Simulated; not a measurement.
# SrCoO3: the cost of one run

Computed with an electronic-structure code (DFT PBEsol+U (U_eff = 8 eV on Co d), plane waves, PAW, unless a step's input says otherwise).

## 1. Starting point

The structure is cubic, space group Pm-3m (No. 221). The conventional cell has a = 3.829 Å, b = 3.829 Å, c = 3.829 Å, α = 90.00°, β = 90.00°, γ = 90.00°. Sr (site symmetry m-3m) is surrounded by 12 O at 2.71 Å. Co (site symmetry m-3m) is surrounded by 6 O at 1.91 Å. O (site symmetry 4/mmm) is surrounded by 2 Co at 1.91 Å and 4 Sr at 2.71 Å.

As a file:

```
Sr Co O
1.0
     3.82890    0.00000    0.00000
     0.00000    3.82890    0.00000
     0.00000    0.00000    3.82890
Sr Co O
1 1 3
Direct
  0.00000 0.00000 0.00000
  0.50000 0.50000 0.50000
  0.50000 0.50000 0.00000
  0.00000 0.50000 0.50000
  0.50000 0.00000 0.50000
```

An earlier series on this cell reached its lowest free state from «ferromagnetic start, free, default search», perhaps among other starts.

## 2. Spin-orbit coupling, direction held

input.yaml reads:

```yaml
crystal:
  lattice:
    - [3.82890015, 0.0, 0.0]
    - [0.0, 3.82890015, 0.0]
    - [0.0, 0.0, 3.82890015]
  atoms:
    - { symbol: Sr, position: [0.0, 0.0, 0.0] }
    - { symbol: Co, position: [0.5, 0.5, 0.5], spin: 5.0, spin_axis: [0.57735, 0.57735, 0.57735] }
    - { symbol: O, position: [0.5, 0.5, 0.0] }
    - { symbol: O, position: [0.0, 0.5, 0.5] }
    - { symbol: O, position: [0.5, 0.0, 0.5] }
basis:
  ecutwfc: 420
  ecutrho_ratio: 4
kpoints:
  mp_grid: { grid: [5, 5, 5] }
hamiltonian:
  xc: pbesol
  hubbard:
    sites:
      - { site: 1, l: d, u_eff: 8.0, starting_ns: [{ occupation_matrix: s1 }] }
    occupation_matrices:
      s1:
        spinor_matrix:
          - [[0.76924, 0.0], [0.0, 0.0], [0.0, 0.0], [0.0, 0.0], [0.0, 0.0], [0.27424, -0.27424], [0.0, 0.0], [0.0, 0.0], [0.0, 0.0], [0.0, 0.0]]
          - [[0.0, 0.0], [0.76924, 0.0], [0.0, 0.0], [0.0, 0.0], [0.0, 0.0], [0.0, 0.0], [0.27424, -0.27424], [0.0, 0.0], [0.0, 0.0], [0.0, 0.0]]
          - [[0.0, 0.0], [0.0, 0.0], [0.76924, 0.0], [0.0, 0.0], [0.0, 0.0], [0.0, 0.0], [0.0, 0.0], [0.27424, -0.27424], [0.0, 0.0], [0.0, 0.0]]
          - [[0.0, 0.0], [0.0, 0.0], [0.0, 0.0], [0.76924, 0.0], [0.0, 0.0], [0.0, 0.0], [0.0, 0.0], [0.0, 0.0], [0.27424, -0.27424], [0.0, 0.0]]
          - [[0.0, 0.0], [0.0, 0.0], [0.0, 0.0], [0.0, 0.0], [0.76924, 0.0], [0.0, 0.0], [0.0, 0.0], [0.0, 0.0], [0.0, 0.0], [0.27424, -0.27424]]
          - [[0.27424, 0.27424], [0.0, 0.0], [0.0, 0.0], [0.0, 0.0], [0.0, 0.0], [0.22076, 0.0], [0.0, 0.0], [0.0, 0.0], [0.0, 0.0], [0.0, 0.0]]
          - [[0.0, 0.0], [0.27424, 0.27424], [0.0, 0.0], [0.0, 0.0], [0.0, 0.0], [0.0, 0.0], [0.22076, 0.0], [0.0, 0.0], [0.0, 0.0], [0.0, 0.0]]
          - [[0.0, 0.0], [0.0, 0.0], [0.27424, 0.27424], [0.0, 0.0], [0.0, 0.0], [0.0, 0.0], [0.0, 0.0], [0.22076, 0.0], [0.0, 0.0], [0.0, 0.0]]
          - [[0.0, 0.0], [0.0, 0.0], [0.0, 0.0], [0.27424, 0.27424], [0.0, 0.0], [0.0, 0.0], [0.0, 0.0], [0.0, 0.0], [0.22076, 0.0], [0.0, 0.0]]
          - [[0.0, 0.0], [0.0, 0.0], [0.0, 0.0], [0.0, 0.0], [0.27424, 0.27424], [0.0, 0.0], [0.0, 0.0], [0.0, 0.0], [0.0, 0.0], [0.22076, 0.0]]
    ns_hold: { iters: 8 }
scf:
  occupations: { method: gaussian, width: 0.05 }
  lower_state_search: "off"
  max_iter: 150
output:
  forces: true
  stress: true
  eigenvalues: true
  populations: true
  hubbard: { sites: [{ site: 1, l: d }] }
magnetization:
  noncollinear: true
  spin_orbit: true
  spin_locking: { lock_directions: true }
```

At this filling each channel is wholly full or empty, so no choice of orbitals remains. The typed matrices are held for 8 cycles. The lock stays on to the end, so the result is a constrained state. This run includes spin–orbit coupling.

On the command line:

```bash
dft run input.yaml --threads 4 --pin off --max-ram 6144MiB --backend cpu --events-out ev --progress --plain --runs-dir out
```

Q: Estimate wall time and peak memory on 4 threads of Intel Xeon Platinum 8488C (Sapphire Rapids), shared host.

About 41 s, with a peak of 0.74 GiB.
